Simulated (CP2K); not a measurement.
# CH4SSiTe (SMILES [SiH3]C(=S)[TeH]) at GFN2-xTB

Aim: the vertical electron affinity of CH4SSiTe at GFN2-xTB, from 2 runs. 

The calculation is run with CP2K 2026.2.

2 further runs of the same task are left out: 1 that didn't finish, 1 set aside as unsound or not needed.

**1. Starting point**

CH4SSiTe: 8 atoms, total charge 0, spin state singlet. SMILES: `[SiH3]C(=S)[TeH]`. Geometry: a GFN2-xTB relaxation, a rough one for these elements and not checked as a minimum. This is one conformer, not always the lowest.

Bond lengths: Si1–C2 1.901 Å, C2–S3 1.631 Å, C2–Te4 2.107 Å, Si1–H5 1.465 Å, Si1–H6 1.462 Å, Si1–H7 1.456 Å, Te4–H8 1.644 Å. Angles: Si1–C2–S3 117.6°, Si1–C2–Te4 122.4°, S3–C2–Te4 120.0°, C2–Si1–H5 107.7°, C2–Si1–H6 105.7°, C2–Si1–H7 106.9°, C2–Te4–H8 91.8°, H5–Si1–H6 111.1°, H5–Si1–H7 112.2°, H6–Si1–H7 112.8°.

**2. A single-point energy at GFN2-xTB**

The input, mol.inp:

```
&GLOBAL
   PROJECT mol
   RUN_TYPE ENERGY
   PRINT_LEVEL MEDIUM
&END GLOBAL

&FORCE_EVAL
   METHOD QS
   &DFT
      &QS
         METHOD XTB
         EPS_DEFAULT 1.0E-10
         &XTB
            GFN_TYPE TBLITE
            &TBLITE
               METHOD GFN2
            &END TBLITE
            CHECK_ATOMIC_CHARGES F
         &END XTB
      &END QS
      &POISSON
         PERIODIC NONE
         POISSON_SOLVER ANALYTIC
      &END POISSON
      &SCF
         SCF_GUESS ATOMIC
         EPS_SCF 1.0E-06
         MAX_SCF 150
         ADDED_MOS 4
         &DIAGONALIZATION
            ALGORITHM STANDARD
         &END DIAGONALIZATION
         &MIXING
            METHOD DIRECT_P_MIXING
            ALPHA 0.4
         &END MIXING
         &SMEAR ON
            METHOD FERMI_DIRAC
            ELECTRONIC_TEMPERATURE [K] 300
         &END SMEAR
      &END SCF
      &PRINT
         &MOMENTS
            PERIODIC F
            REFERENCE COM
            MAX_MOMENT 1
         &END MOMENTS
         &MO ON
            ENERGIES T
            OCCUPATION_NUMBERS T
            NDIGITS 6
            &EACH
               QS_SCF 0
            &END EACH
            ADD_LAST NUMERIC
         &END MO
         &HIRSHFELD OFF
         &END HIRSHFELD
      &END PRINT
   &END DFT
   &SUBSYS
      &CELL
         ABC 13.8 14.2 12
         PERIODIC NONE
      &END CELL
      &COORD
         UNIT bohr
         Si    -0.5256084     1.8283667    -0.6848556
         C      1.5525234    -0.7990707     0.6143878
         S      4.4866067    -0.1104923     1.2640000
         Te     0.1497608    -4.4462610     1.3782340
         H     -2.5630544     0.6491776    -2.1413810
         H     -1.5206815     3.1543119     1.5248578
         H      1.0841737     3.4200074    -2.2500969
         H     -2.6637013    -3.6960208     0.2948351
      &END COORD
      &TOPOLOGY
         &CENTER_COORDINATES
         &END CENTER_COORDINATES
      &END TOPOLOGY
   &END SUBSYS
&END FORCE_EVAL
```

The run is started by

```console
$ OMP_NUM_THREADS=1 cp2k.psmp mol.inp > mol.out
```

Output:

```text
CP2K| version string:                                       CP2K version 2026.2
[...]
 GLOBAL| Method name                                                        CP2K
[...]
 GLOBAL| Run type                                                         ENERGY
[...]
                             - Atoms:                                          8
[...]
                             - Spherical basis functions:                     35
[...]
 Number of electrons:                                                         24
[...]
  *** SCF run converged in    26 steps ***
[...]
  Fermi energy:                                                -0.32455143195363
[...]
 TB_DIPOLE| Moment [Debye]         -3.70107381      -0.09702950      -0.96596589
 TB_DIPOLE| Derivative [a.u.]       0.00000000       0.00000000       0.00000000
[...]
 ENERGY| Total FORCE_EVAL ( QS ) energy [hartree]            -12.193344906314588
[...]
```

It took 0.97 s on 1 thread of Intel Xeon Platinum 8488C (Sapphire Rapids), shared host; peak memory 0.19 GiB.

**3. The doublet anion at the same level**

The input, run.inp:

```
&FORCE_EVAL
 METHOD QUICKSTEP
 &DFT
  CHARGE -1
  MULTIPLICITY 2
  UNRESTRICTED_KOHN_SHAM T
  &QS
   METHOD XTB
   EPS_DEFAULT 1.0E-10
   &XTB
    GFN_TYPE TBLITE
    &TBLITE
     METHOD GFN2
    &END TBLITE
    CHECK_ATOMIC_CHARGES F
   &END XTB
  &END QS
  &POISSON
   PERIODIC NONE
   POISSON_SOLVER ANALYTIC
  &END POISSON
  &SCF
   SCF_GUESS ATOMIC
   EPS_SCF 1.0E-06
   MAX_SCF 150
   ADDED_MOS 2
   &DIAGONALIZATION
    ALGORITHM STANDARD
   &END DIAGONALIZATION
   &MIXING
    METHOD DIRECT_P_MIXING
    ALPHA 0.4
   &END MIXING
  &END SCF
  &PRINT
   &MOMENTS
    PERIODIC F
    REFERENCE COM
    MAX_MOMENT 1
   &END MOMENTS
   &MO ON
    ENERGIES T
    OCCUPATION_NUMBERS T
    NDIGITS 6
    &EACH
     QS_SCF 0
    &END EACH
    ADD_LAST NUMERIC
   &END MO
   &HIRSHFELD OFF
   &END HIRSHFELD
  &END PRINT
 &END DFT
 &SUBSYS
  &CELL
   ABC 13.8 14.2 12
   PERIODIC NONE
  &END CELL
  &COORD
   UNIT bohr
   Si    -0.5256084     1.8283667    -0.6848556
   C      1.5525234    -0.7990707     0.6143878
   S      4.4866067    -0.1104923     1.2640000
   Te     0.1497608    -4.4462610     1.3782340
   H     -2.5630544     0.6491776    -2.1413810
   H     -1.5206815     3.1543119     1.5248578
   H      1.0841737     3.4200074    -2.2500969
   H     -2.6637013    -3.6960208     0.2948351
  &END COORD
  &TOPOLOGY
   &CENTER_COORDINATES
   &END CENTER_COORDINATES
  &END TOPOLOGY
 &END SUBSYS
&END FORCE_EVAL
&GLOBAL
 PROJECT_NAME run
 RUN_TYPE ENERGY
 PRINT_LEVEL MEDIUM
&END GLOBAL
```

The run is started by

```console
$ OMP_NUM_THREADS=1 cp2k.psmp run.inp > run.out
```

Output:

```text
CP2K| version string:                                       CP2K version 2026.2
[...]
 GLOBAL| Method name                                                        CP2K
[...]
 GLOBAL| Run type                                                         ENERGY
[...]
                             - Atoms:                                          8
[...]
                             - Spherical basis functions:                     35
[...]
 Number of electrons:                                                         13
[...]
  *** SCF run converged in    24 steps ***
[...]
  Fermi energy:                                                -0.07961036391910
[...]
 TB_DIPOLE| Moment [Debye]         -4.98832011      -6.30470762       0.57659694
 TB_DIPOLE| Derivative [a.u.]       0.00000000       0.00000000       0.00000000
[...]
 ENERGY| Total FORCE_EVAL ( QS ) energy [hartree]            -12.388039938028390
[...]
```

Wall time 1 s (1 thread of Intel Xeon Platinum 8488C (Sapphire Rapids), shared host); peak memory 0.19 GiB.

**4. Results**

Level: GFN2-xTB.

| quantity | value |
| --- | --- |
| singlet CH4SSiTe: total energy | -12.19334 Eh |
| singlet CH4SSiTe: dipole moment (from atomic charges alone) | 3.83 D |
| singlet CH4SSiTe: HOMO energy | -9.44 eV |
| singlet CH4SSiTe: LUMO energy | -8.22 eV |
| singlet CH4SSiTe: HOMO–LUMO gap | 1.22 eV |
| doublet anion: total energy | -12.38804 Eh |
| doublet anion: HOMO energy (highest over α and β) | -2.37 eV |
| doublet anion: LUMO energy (lowest over α and β) | -1.96 eV |
| vertical electron affinity (to the doublet anion) | 5.298 eV |

**Reading.** At fixed nuclei the extra electron is bound by 5.30 eV (122 kcal/mol). A minimal valence basis can't be trusted even for the sign of an electron affinity. No empirical shift is applied, and without it xTB methods put this difference several eV too high. The dipole (singlet CH4SSiTe) comes from point charges on the atoms alone, without atomic dipoles, so it is partial.
